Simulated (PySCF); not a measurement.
# OsCl6 (-3): ligand-field states, spin distribution

What do calculations give for the ligand-field states, spin distribution of OsCl6 (-3)?

Computed with PySCF 2.14.0 and routines of our own; the level stands in each step. Atoms count from 0.

## 1. The system as given

7 atoms, charge -3, states of the metal's open shell are computed; geometry from: model start, shaken.

## 2. Optimising the geometry at PBE0-D3(BJ)/def2-SVP

Job settings and geometry (Å):

```
{"job": {"xc": "PBE0", "basis": "def2-SVP", "d3": "d3bj", "grid": 1, "maxiter": 45, "solvent": "water", "kind": "geom"}, "charge": -3, "metal": "Os", "open_shell": "d5"}
Os     0.000020     0.004480    -0.004110
Cl    -0.013360    -0.006820     2.315130
Cl     0.000900     0.020100    -2.337380
Cl     2.320690     0.007350     0.005350
Cl    -2.328420    -0.013960    -0.000440
Cl     0.010430     2.309840    -0.006860
Cl    -0.028520    -2.349340    -0.027630
```

Started as:

```bash
$ OMP_NUM_THREADS=1 python lf_run.py task.json out
```

The driver reads the jobs from task.json and runs them one after another.

Standard output:

```text
step   0  E = -2850.77142637  max force = 0.038694
step   1  E = -2850.78645407  max force = 0.002953
step   2  E = -2850.78658226  max force = 0.000885
step   3  E = -2850.78682173  max force = 0.000980
step   4  E = -2850.78709610  max force = 0.000983
step   5  E = -2850.78718810  max force = 0.002069
step   6  E = -2850.78733967  max force = 0.001465
step   7  E = -2850.78746150  max force = 0.000927
step   8  E = -2850.78750118  max force = 0.000201
step   9  E = -2850.78749406  max force = 0.000365
step  10  E = -2850.78750114  max force = 0.000183
optimisation converged
```

Wall time 3.9 min (1 thread of Intel Xeon 6975P-C, shared host); peak memory 1.1 GiB.

The steps of the relaxation:

| step | energy from step 0 (eV) | largest force component (eV/Å) |
| --- | --- | --- |
| 0 | 0.0000 | 1.9897 |
| 1 | -0.4089 | 0.1518 |
| 2 | -0.4124 | 0.0455 |
| 3 | -0.4189 | 0.0504 |
| 4 | -0.4264 | 0.0505 |
| 5 | -0.4289 | 0.1064 |
| 6 | -0.4330 | 0.0753 |
| 7 | -0.4363 | 0.0477 |
| 8 | -0.4374 | 0.0103 |
| 9 | -0.4372 | 0.0188 |
| 10 | -0.4374 | 0.0094 |

Close pairs (by a distance rule), those that changed most:

| bond | before (Å) | after (Å) | change (Å) |
| --- | --- | --- | --- |
| Os0–Cl5 | 2.305 | 2.457 | +0.151 |
| Os0–Cl6 | 2.354 | 2.455 | +0.101 |
| Os0–Cl1 | 2.319 | 2.412 | +0.093 |
| Os0–Cl3 | 2.321 | 2.412 | +0.091 |
| Os0–Cl4 | 2.329 | 2.412 | +0.083 |
| Os0–Cl2 | 2.333 | 2.412 | +0.079 |

Where it ended (Å):

| atom | x (Å) | y (Å) | z (Å) |
| --- | --- | --- | --- |
| Os0 | -0.0051 | -0.0040 | -0.0080 |
| Cl1 | -0.1353 | -0.2832 | 2.3842 |
| Cl2 | 0.1231 | 0.2741 | -2.4004 |
| Cl3 | 2.4022 | -0.1093 | 0.0927 |
| Cl4 | -2.4126 | 0.1009 | -0.1093 |
| Cl5 | 0.0939 | 2.4340 | 0.2767 |
| Cl6 | -0.1044 | -2.4409 | -0.2918 |

| at the end point | value |
| --- | --- |
| point group (found at 0.08 Å tolerance) | Oh |
| rotational constants (GHz, main isotopes) | 0.621, 0.612, 0.608 |
| ⟨S²⟩ | 0.753 |

## 3. Ligand-field states: state-averaged CASSCF in water

Job settings and geometry (Å):

```
{"job": {"kind": "lf", "basis": {"metal": "x2c-TZVPall", "ligand": "x2c-SVPall"}, "nevpt": true, "solvent": "water"}, "charge": -3, "metal": "Os", "open_shell": "d5"}
Os     0.000000     0.000000     0.000000
Cl     2.426576     0.000000     0.000000
Cl    -2.426576    -0.000000    -0.000000
Cl    -0.000000     2.426576     0.000000
Cl     0.000000    -2.426576    -0.000000
Cl    -0.000000    -0.000000     2.426576
Cl     0.000000     0.000000    -2.426576
```

With the program's defaults for keys left out, this is: state-averaged CASSCF of the metal d shell, SC-NEVPT2 on the averaged canonical orbitals, state-interaction spin-orbit coupling.

Standard output:

```text
basis functions 189, electrons 181, active (5e, 5o)
stage 1: DIIS on the effective Fock matrix, level shift 0.30
cycle   1  E = -20010.8649743756  dE = -2.001e+04  max|g| = 3.635e+00
cycle   2  E = -20015.1261034210  dE = -4.261e+00  max|g| = 1.857e+00
cycle   3  E = -20016.9870870593  dE = -1.861e+00  max|g| = 8.909e-01
cycle   4  E = -20017.4081319276  dE = -4.210e-01  max|g| = 1.009e-01
cycle   5  E = -20017.4151338769  dE = -7.002e-03  max|g| = 2.260e-02
cycle   6  E = -20017.4155766657  dE = -4.428e-04  max|g| = 9.122e-03
cycle   7  E = -20017.4156738960  dE = -9.723e-05  max|g| = 6.302e-03
cycle   8  E = -20017.4157072378  dE = -3.334e-05  max|g| = 1.516e-03
cycle   9  E = -20017.4157143796  dE = -7.142e-06  max|g| = 8.745e-04
cycle  10  E = -20017.4157155723  dE = -1.193e-06  max|g| = 4.980e-04
cycle  11  E = -20017.4157160232  dE = -4.509e-07  max|g| = 1.922e-04
cycle  12  E = -20017.4157161353  dE = -1.121e-07  max|g| = 9.910e-05
cycle  13  E = -20017.4157161656  dE = -3.036e-08  max|g| = 5.029e-05
cycle  14  E = -20017.4157161736  dE = -7.916e-09  max|g| = 3.634e-05
cycle  15  E = -20017.4157161762  dE = -2.634e-09  max|g| = 2.542e-05
cycle  16  E = -20017.4157161772  dE = -9.859e-10  max|g| = 1.760e-05
cycle  17  E = -20017.4157161776  dE = -4.220e-10  max|g| = 1.184e-05
cycle  18  E = -20017.4157161777  dE = -1.310e-10  max|g| = 8.995e-06
converged average energy = -20017.4157161777

 mult deg   label        CASSCF/cm-1   NEVPT2/cm-1
   2   3   2T2g                0.0           0.0
   4   3   4T1g             8664.7       13498.9
   4   3   4T2g            13473.0       17496.5
   6   1   6A1g             8833.2       19773.6
   2   3   2T1g            17413.0       21655.0
   2   1   2A2g            18218.0       22565.4
   2   3   2T2g            20016.3       24117.4
   2   2   2Eg             21666.7       25468.2
   2   3   2T1g            25863.2       28902.6
   2   3   2T2g            26979.5       29003.0
   2   1   2A1g            29735.1       32238.6
   4   1   4A1g            26984.8       35560.6
   4   2   4Eg             27836.5       36321.6
   2   2   2Eg             33674.0       38302.6
   4   3   4T2g            30779.0       38971.3
   4   2   4Eg             32243.1       39563.6
   2   1   2A1g            36001.8       43468.2
   4   1   4A2g            39118.6       44534.0
   2   3   2T2g            37998.7       45504.3
   4   3   4T1g            39957.5       46833.0
   2   2   2Eg             40638.2       46860.1
   2   3   2T2g            42676.8       48981.6
   2   3   2T1g            42378.7       48998.7
   2   1   2A2g            43911.0       49745.5
   2   3   2T1g            43981.8       49863.8
   2   1   2A1g            46468.0       51098.2
   2   2   2Eg             47740.9       52039.4
   2   3   2T1g            50510.9       56069.1
   2   2   2Eg             54957.9       57739.3
   2   3   2T2g            52481.2       57740.1
   4   3   4T1g            53377.0       63541.6
   4   3   4T2g            58387.9       67632.2
   2   3   2T1g            60378.0       68261.9
   2   3   2T1g            64444.0       69021.8
   2   3   2T2g            64125.3       69589.4
   2   1   2A2g            62567.5       72164.2
   2   3   2T2g            69373.2       74252.9
   2   2   2Eg             67441.9       75427.5
   2   3   2T2g            70924.9       77858.1
   2   3   2T1g            77319.4       80885.6
   2   1   2A1g            75951.8       82243.1
   2   2   2Eg             89233.2       91947.9
   2   3   2T2g            93084.7      100402.1

spin-orbit levels / cm-1
      0.00  x2  2T2g 0.87 4T1g 0.09
   6292.16  x4  2T2g 0.89 4T1g 0.07
  15608.31  x4  4T1g 0.63 6A1g 0.13 4T2g 0.12
  17477.56  x2  4T1g 0.65 6A1g 0.21 2T2g 0.08
  18907.48  x4  4T1g 0.80 4T2g 0.12
  19883.61  x2  4T1g 0.87 4T2g 0.09
  22643.67  x2  4T2g 0.84 4T1g 0.09
  22869.74  x4  4T2g 0.63 4T1g 0.10 2T1g 0.09
  23015.92  x2  4T2g 0.75 2A2g 0.11 2T2g 0.04
  23057.59  x4  4T2g 0.76 2T2g 0.08 4T1g 0.08
  25396.32  x4  2T1g 0.69 4T2g 0.14 2Eg 0.05
  27324.29  x2  6A1g 0.34 2T2g 0.32 2A2g 0.19
  27487.93  x4  6A1g 0.73 4T1g 0.16 2Eg 0.04
  27870.38  x2  6A1g 0.40 2A2g 0.26 2T2g 0.13
  28070.69  x2  2T1g 0.78 2T1g 0.12
  30186.38  x2  2T2g 0.38 2A2g 0.33 4T2g 0.18
  30718.80  x4  2T2g 0.55 2T2g 0.19 4T2g 0.06
  31804.49  x4  2Eg 0.61 2T2g 0.17 4T2g 0.05
  32313.00  x4  2T1g 0.24 2T2g 0.22 2Eg 0.17
  34821.09  x2  2T1g 0.67 2T1g 0.14 2A1g 0.08
```

It took 27 s on 1 thread of Intel Xeon 6975P-C, shared host; peak memory 0.88 GiB.

Warnings kept with the result: strongly covalent, metal-shell active space is small for this complex.

Key values:

| quantity | value |
| --- | --- |
| spin-orbit constant ζ | 3212 cm⁻¹ |

Powder susceptibility:

| T (K) | χT (cm³ K/mol) | μ(eff) |
| --- | --- | --- |
| 2 | 0.419 | 1.83 |
| 5 | 0.420 | 1.83 |
| 10 | 0.421 | 1.83 |
| 20 | 0.423 | 1.84 |
| 30 | 0.425 | 1.84 |
| 50 | 0.430 | 1.85 |
| 75 | 0.435 | 1.87 |
| 100 | 0.441 | 1.88 |
| 150 | 0.452 | 1.90 |
| 200 | 0.463 | 1.92 |
| 250 | 0.474 | 1.95 |
| 300 | 0.485 | 1.97 |

Orbitals, density, ELF and potential are computed afterwards from the orbital file.

The spin density lies nearest to Os0 87 %.

## 4. Spin distribution: unrestricted DFT, spin states

Job settings and geometry (Å):

```
{"job": {"kind": "spin", "xc": "BP86"}, "charge": -3, "metal": "Os", "open_shell": "d5"}
Os     0.000000     0.000000     0.000000
Cl     2.426576     0.000000     0.000000
Cl    -2.426576    -0.000000    -0.000000
Cl    -0.000000     2.426576     0.000000
Cl     0.000000    -2.426576    -0.000000
Cl    -0.000000    -0.000000     2.426576
Cl     0.000000     0.000000    -2.426576
```

With the program's defaults for keys left out, this is: unrestricted DFT energies of the spin multiplicities at one geometry, beside CASSCF and NEVPT2 of the metal shell.

Standard output:

```text
multiplicity 6
final grid: 86248 points
cycle   1  E = -20031.7552641877  dE = -2.653e-02  |g| = 3.590e-01  |ddm| = 9.291e-01
cycle   2  E = -20030.9515805663  dE =  8.037e-01  |g| = 1.218e+00  |ddm| = 8.170e+00
cycle   3  E = -20031.8202704068  dE = -8.687e-01  |g| = 7.776e-02  |ddm| = 8.156e+00
cycle   4  E = -20031.8211299472  dE = -8.595e-04  |g| = 3.803e-02  |ddm| = 1.288e-01
cycle   5  E = -20031.8218509868  dE = -7.210e-04  |g| = 1.339e-02  |ddm| = 6.110e-02
cycle   6  E = -20031.8219465768  dE = -9.559e-05  |g| = 3.870e-03  |ddm| = 2.744e-02
cycle   7  E = -20031.8219546412  dE = -8.064e-06  |g| = 9.608e-04  |ddm| = 7.050e-03
cycle   8  E = -20031.8219550581  dE = -4.169e-07  |g| = 2.296e-04  |ddm| = 1.026e-03
converged SCF energy = -20031.8219550581
multiplicity 4
final grid: 86248 points
cycle   1  E = -20031.7788210857  dE = -2.366e-02  |g| = 3.781e-01  |ddm| = 1.975e+00
cycle   2  E = -20031.4120676643  dE =  3.668e-01  |g| = 9.527e-01  |ddm| = 2.663e+00
cycle   3  E = -20031.8316761428  dE = -4.196e-01  |g| = 2.085e-01  |ddm| = 1.549e+00
cycle   4  E = -20031.8326250642  dE = -9.489e-04  |g| = 2.052e-01  |ddm| = 2.002e+00
cycle   5  E = -20031.8551104696  dE = -2.249e-02  |g| = 8.456e-02  |ddm| = 1.778e+00
cycle   6  E = -20031.8558526060  dE = -7.421e-04  |g| = 7.828e-02  |ddm| = 1.517e+00
cycle   7  E = -20031.8631292147  dE = -7.277e-03  |g| = 2.136e-02  |ddm| = 7.971e-01
cycle   8  E = -20031.8512881550  dE =  1.184e-02  |g| = 1.081e-01  |ddm| = 1.717e+00
cycle   9  E = -20031.8638970565  dE = -1.261e-02  |g| = 1.532e-02  |ddm| = 1.567e+00
cycle  10  E = -20031.8644796353  dE = -5.826e-04  |g| = 1.417e-02  |ddm| = 2.075e-01
cycle  11  E = -20031.8646291734  dE = -1.495e-04  |g| = 1.317e-02  |ddm| = 4.456e-02
cycle  12  E = -20031.8650979159  dE = -4.687e-04  |g| = 1.213e-02  |ddm| = 2.018e-01
cycle  13  E = -20031.8651377851  dE = -3.987e-05  |g| = 1.478e-02  |ddm| = 1.564e-01
cycle  14  E = -20031.8651578147  dE = -2.003e-05  |g| = 1.444e-02  |ddm| = 4.331e-02
cycle  15  E = -20031.8653254747  dE = -1.677e-04  |g| = 4.765e-03  |ddm| = 1.174e-01
cycle  16  E = -20031.8653296630  dE = -4.188e-06  |g| = 3.500e-03  |ddm| = 1.465e-02
cycle  17  E = -20031.8653424676  dE = -1.280e-05  |g| = 1.218e-03  |ddm| = 5.542e-02
cycle  18  E = -20031.8653433523  dE = -8.848e-07  |g| = 8.730e-04  |ddm| = 5.714e-03
converged SCF energy = -20031.8653433523
multiplicity 2
final grid: 86248 points
cycle   1  E = -20031.8956944908  dE = -7.713e-02  |g| = 2.238e-01  |ddm| = 1.306e+00
cycle   2  E = -20031.7719569650  dE =  1.237e-01  |g| = 5.435e-01  |ddm| = 1.322e+00
cycle   3  E = -20031.9161211144  dE = -1.442e-01  |g| = 1.166e-01  |ddm| = 5.332e-01
cycle   4  E = -20031.9181481236  dE = -2.027e-03  |g| = 7.791e-02  |ddm| = 1.059e+00
cycle   5  E = -20031.9215411938  dE = -3.393e-03  |g| = 3.292e-02  |ddm| = 5.091e-01
cycle   6  E = -20031.9218779629  dE = -3.368e-04  |g| = 2.477e-02  |ddm| = 5.321e-02
cycle   7  E = -20031.9223744545  dE = -4.965e-04  |g| = 1.201e-02  |ddm| = 2.175e-01
cycle   8  E = -20031.9224481601  dE = -7.371e-05  |g| = 9.162e-03  |ddm| = 3.526e-02
cycle   9  E = -20031.9225029577  dE = -5.480e-05  |g| = 6.528e-03  |ddm| = 4.160e-02
cycle  10  E = -20031.9225465557  dE = -4.360e-05  |g| = 2.784e-03  |ddm| = 4.780e-02
cycle  11  E = -20031.9225547707  dE = -8.215e-06  |g| = 1.232e-03  |ddm| = 2.597e-02
cycle  12  E = -20031.9225552740  dE = -5.033e-07  |g| = 8.757e-04  |ddm| = 5.299e-03
converged SCF energy = -20031.9225552740
```

Wall time 44 s (1 thread of Intel Xeon 6975P-C, shared host); peak memory 0.94 GiB.

## 5. Spin distribution: unrestricted DFT, spin states

Settings changed since step 4:

```diff
@@ -1,2 +1,2 @@
-{"job": {"kind": "spin", "xc": "BP86"}, "charge": -3, "metal": "Os", "open_shell": "d5"}
+{"job": {"kind": "spin", "xc": "TPSSh"}, "charge": -3, "metal": "Os", "open_shell": "d5"}
 Os     0.000000     0.000000     0.000000
```

Level: unrestricted DFT energies of the spin multiplicities at one geometry, beside CASSCF and NEVPT2 of the metal shell.

Standard output:

```text
multiplicity 6
final grid: 86248 points
cycle   1  E = -20026.5050862000  dE = -4.657e-02  |g| = 2.209e-01  |ddm| = 6.370e-01
cycle   2  E = -20026.4578268215  dE =  4.726e-02  |g| = 3.515e-01  |ddm| = 6.025e-01
cycle   3  E = -20026.5199716541  dE = -6.214e-02  |g| = 1.054e-01  |ddm| = 4.458e-01
cycle   4  E = -20026.5219582458  dE = -1.987e-03  |g| = 5.816e-03  |ddm| = 6.082e-02
cycle   5  E = -20026.5219758800  dE = -1.763e-05  |g| = 1.829e-03  |ddm| = 8.114e-03
cycle   6  E = -20026.5219769476  dE = -1.068e-06  |g| = 8.140e-05  |ddm| = 1.708e-03
cycle   7  E = -20026.5219769544  dE = -6.767e-09  |g| = 2.359e-05  |ddm| = 2.448e-04
converged SCF energy = -20026.5219769544
multiplicity 4
final grid: 86248 points
cycle   1  E = -20026.5459675394  dE = -6.435e-02  |g| = 2.153e-01  |ddm| = 8.033e-01
cycle   2  E = -20026.5149155677  dE =  3.105e-02  |g| = 2.893e-01  |ddm| = 4.912e-01
cycle   3  E = -20026.5507759279  dE = -3.586e-02  |g| = 1.707e-01  |ddm| = 4.293e-01
cycle   4  E = -20026.5593619451  dE = -8.586e-03  |g| = 1.482e-02  |ddm| = 1.470e-01
cycle   5  E = -20026.5596601122  dE = -2.982e-04  |g| = 7.154e-03  |ddm| = 6.947e-02
cycle   6  E = -20026.5600400986  dE = -3.800e-04  |g| = 6.798e-03  |ddm| = 1.415e-01
cycle   7  E = -20026.5602456729  dE = -2.056e-04  |g| = 4.979e-03  |ddm| = 7.443e-02
cycle   8  E = -20026.5605263597  dE = -2.807e-04  |g| = 4.470e-03  |ddm| = 1.034e-01
cycle   9  E = -20026.5610259828  dE = -4.996e-04  |g| = 3.959e-03  |ddm| = 1.768e-01
cycle  10  E = -20026.5612943552  dE = -2.684e-04  |g| = 3.329e-03  |ddm| = 1.069e-01
cycle  11  E = -20026.5615329919  dE = -2.386e-04  |g| = 2.323e-03  |ddm| = 1.068e-01
cycle  12  E = -20026.5616427003  dE = -1.097e-04  |g| = 2.299e-03  |ddm| = 6.618e-02
cycle  13  E = -20026.5617019599  dE = -5.926e-05  |g| = 1.325e-03  |ddm| = 7.689e-02
cycle  14  E = -20026.5616989890  dE =  2.971e-06  |g| = 1.327e-03  |ddm| = 2.704e-02
cycle  15  E = -20026.5617146278  dE = -1.564e-05  |g| = 8.521e-04  |ddm| = 3.885e-02
cycle  16  E = -20026.5617161950  dE = -1.567e-06  |g| = 1.593e-04  |ddm| = 1.445e-02
cycle  17  E = -20026.5617162043  dE = -9.317e-09  |g| = 1.338e-04  |ddm| = 1.808e-03
converged SCF energy = -20026.5617162043
multiplicity 2
final grid: 86248 points
cycle   1  E = -20026.6141149463  dE = -6.882e-02  |g| = 2.072e-01  |ddm| = 5.710e-01
cycle   2  E = -20026.6158596517  dE = -1.745e-03  |g| = 1.166e-01  |ddm| = 2.227e-01
cycle   3  E = -20026.6164885977  dE = -6.289e-04  |g| = 7.018e-02  |ddm| = 1.383e-01
cycle   4  E = -20026.6186203462  dE = -2.132e-03  |g| = 6.464e-03  |ddm| = 5.981e-02
cycle   5  E = -20026.6186844077  dE = -6.406e-05  |g| = 2.978e-03  |ddm| = 2.064e-02
cycle   6  E = -20026.6187537100  dE = -6.930e-05  |g| = 2.571e-03  |ddm| = 2.623e-02
cycle   7  E = -20026.6188531351  dE = -9.943e-05  |g| = 2.530e-03  |ddm| = 3.950e-02
cycle   8  E = -20026.6189709337  dE = -1.178e-04  |g| = 2.304e-03  |ddm| = 4.988e-02
cycle   9  E = -20026.6191700873  dE = -1.992e-04  |g| = 1.846e-03  |ddm| = 9.974e-02
cycle  10  E = -20026.6192778398  dE = -1.078e-04  |g| = 1.585e-03  |ddm| = 7.416e-02
cycle  11  E = -20026.6193234337  dE = -4.559e-05  |g| = 7.726e-03  |ddm| = 1.812e-01
cycle  12  E = -20026.6193646781  dE = -4.124e-05  |g| = 2.133e-03  |ddm| = 6.332e-02
cycle  13  E = -20026.6193739057  dE = -9.228e-06  |g| = 1.329e-03  |ddm| = 3.557e-02
cycle  14  E = -20026.6193751622  dE = -1.256e-06  |g| = 9.179e-04  |ddm| = 1.232e-02
cycle  15  E = -20026.6193753262  dE = -1.639e-07  |g| = 8.819e-04  |ddm| = 1.301e-02
converged SCF energy = -20026.6193753262
```

Wall time 92 s (1 thread of Intel Xeon 6975P-C, shared host); peak memory 0.87 GiB.

## 6. Spin distribution: unrestricted DFT, spin states

Settings changed since step 5:

```diff
@@ -1,2 +1,2 @@
-{"job": {"kind": "spin", "xc": "TPSSh"}, "charge": -3, "metal": "Os", "open_shell": "d5"}
+{"job": {"kind": "spin", "xc": "B3LYP"}, "charge": -3, "metal": "Os", "open_shell": "d5"}
 Os     0.000000     0.000000     0.000000
```

With the program's defaults for keys left out, this is: unrestricted DFT energies of the spin multiplicities at one geometry, beside CASSCF and NEVPT2 of the metal shell.

Standard output:

```text
multiplicity 6
final grid: 86248 points
cycle   1  E = -20025.0236994208  dE = -6.309e-02  |g| = 2.268e-01  |ddm| = 6.513e-01
cycle   2  E = -20025.0108468393  dE =  1.285e-02  |g| = 2.075e-01  |ddm| = 4.253e-01
cycle   3  E = -20025.0247905657  dE = -1.394e-02  |g| = 1.656e-01  |ddm| = 3.739e-01
cycle   4  E = -20025.0340854155  dE = -9.295e-03  |g| = 6.371e-03  |ddm| = 1.341e-01
cycle   5  E = -20025.0341065182  dE = -2.110e-05  |g| = 1.823e-03  |ddm| = 7.603e-03
cycle   6  E = -20025.0341076385  dE = -1.120e-06  |g| = 2.115e-04  |ddm| = 1.823e-03
cycle   7  E = -20025.0341076684  dE = -2.998e-08  |g| = 6.456e-05  |ddm| = 4.963e-04
converged SCF energy = -20025.0341076684
multiplicity 4
final grid: 86248 points
cycle   1  E = -20025.0634452858  dE = -7.757e-02  |g| = 2.325e-01  |ddm| = 7.022e-01
cycle   2  E = -20025.0623936245  dE =  1.052e-03  |g| = 1.442e-01  |ddm| = 3.279e-01
cycle   3  E = -20025.0629665446  dE = -5.729e-04  |g| = 1.529e-01  |ddm| = 2.890e-01
cycle   4  E = -20025.0722004856  dE = -9.234e-03  |g| = 1.118e-02  |ddm| = 1.294e-01
cycle   5  E = -20025.0726059341  dE = -4.054e-04  |g| = 7.011e-03  |ddm| = 8.074e-02
cycle   6  E = -20025.0732583137  dE = -6.524e-04  |g| = 6.285e-03  |ddm| = 1.733e-01
cycle   7  E = -20025.0735878353  dE = -3.295e-04  |g| = 4.246e-03  |ddm| = 1.071e-01
cycle   8  E = -20025.0738187705  dE = -2.309e-04  |g| = 4.062e-03  |ddm| = 8.107e-02
cycle   9  E = -20025.0741465989  dE = -3.278e-04  |g| = 3.672e-03  |ddm| = 1.158e-01
cycle  10  E = -20025.0742933279  dE = -1.467e-04  |g| = 3.504e-03  |ddm| = 4.545e-02
cycle  11  E = -20025.0742746253  dE =  1.870e-05  |g| = 3.484e-03  |ddm| = 5.171e-03
cycle  12  E = -20025.0743081206  dE = -3.350e-05  |g| = 3.618e-03  |ddm| = 9.000e-03
cycle  13  E = -20025.0743559303  dE = -4.781e-05  |g| = 3.491e-03  |ddm| = 1.671e-02
cycle  14  E = -20025.0743520093  dE =  3.921e-06  |g| = 3.649e-03  |ddm| = 1.523e-02
cycle  15  E = -20025.0746553627  dE = -3.034e-04  |g| = 3.268e-03  |ddm| = 8.434e-02
cycle  16  E = -20025.0754925218  dE = -8.372e-04  |g| = 3.968e-03  |ddm| = 2.903e-01
cycle  17  E = -20025.0753876030  dE =  1.049e-04  |g| = 2.870e-03  |ddm| = 4.339e-02
cycle  18  E = -20025.0753479456  dE =  3.966e-05  |g| = 2.853e-03  |ddm| = 3.512e-02
cycle  19  E = -20025.0757068153  dE = -3.589e-04  |g| = 1.450e-03  |ddm| = 2.394e-01
cycle  20  E = -20025.0756035394  dE =  1.033e-04  |g| = 4.158e-03  |ddm| = 1.304e-01
cycle  21  E = -20025.0756848218  dE = -8.128e-05  |g| = 2.637e-03  |ddm| = 5.985e-02
cycle  22  E = -20025.0757137184  dE = -2.890e-05  |g| = 2.181e-03  |ddm| = 3.116e-02
cycle  23  E = -20025.0757296430  dE = -1.592e-05  |g| = 1.366e-03  |ddm| = 3.538e-02
cycle  24  E = -20025.0757336492  dE = -4.006e-06  |g| = 2.106e-04  |ddm| = 2.344e-02
cycle  25  E = -20025.0757337715  dE = -1.222e-07  |g| = 4.420e-05  |ddm| = 3.097e-03
converged SCF energy = -20025.0757337715
multiplicity 2
final grid: 86248 points
cycle   1  E = -20025.1261850145  dE = -7.683e-02  |g| = 2.556e-01  |ddm| = 6.092e-01
cycle   2  E = -20025.1265890616  dE = -4.040e-04  |g| = 1.967e-01  |ddm| = 2.540e-01
cycle   3  E = -20025.1287868879  dE = -2.198e-03  |g| = 9.342e-02  |ddm| = 1.657e-01
cycle   4  E = -20025.1322984338  dE = -3.512e-03  |g| = 8.856e-03  |ddm| = 8.402e-02
cycle   5  E = -20025.1323596809  dE = -6.125e-05  |g| = 2.112e-03  |ddm| = 1.373e-02
cycle   6  E = -20025.1323884317  dE = -2.875e-05  |g| = 1.582e-03  |ddm| = 1.306e-02
cycle   7  E = -20025.1324194937  dE = -3.106e-05  |g| = 1.585e-03  |ddm| = 1.463e-02
cycle   8  E = -20025.1324384797  dE = -1.899e-05  |g| = 1.566e-03  |ddm| = 9.016e-03
cycle   9  E = -20025.1325572128  dE = -1.187e-04  |g| = 1.522e-03  |ddm| = 5.822e-02
cycle  10  E = -20025.1326371893  dE = -7.998e-05  |g| = 1.442e-03  |ddm| = 4.180e-02
cycle  11  E = -20025.1326607094  dE = -2.352e-05  |g| = 1.745e-03  |ddm| = 1.410e-02
cycle  12  E = -20025.1328795934  dE = -2.189e-04  |g| = 1.069e-02  |ddm| = 3.041e-01
cycle  13  E = -20025.1329146050  dE = -3.501e-05  |g| = 3.114e-03  |ddm| = 1.160e-01
cycle  14  E = -20025.1329514434  dE = -3.684e-05  |g| = 4.024e-03  |ddm| = 6.397e-02
cycle  15  E = -20025.1329727852  dE = -2.134e-05  |g| = 1.515e-03  |ddm| = 1.981e-02
cycle  16  E = -20025.1329663682  dE =  6.417e-06  |g| = 4.901e-03  |ddm| = 6.351e-02
cycle  17  E = -20025.1329850067  dE = -1.864e-05  |g| = 1.057e-03  |ddm| = 3.185e-02
cycle  18  E = -20025.1329887815  dE = -3.775e-06  |g| = 1.682e-04  |ddm| = 2.420e-02
cycle  19  E = -20025.1329890939  dE = -3.124e-07  |g| = 1.213e-04  |ddm| = 4.836e-03
converged SCF energy = -20025.1329890939
```

Wall time 85 s (1 thread of Intel Xeon 6975P-C, shared host); peak memory 0.87 GiB.

(Continued in part 2 of 2.)
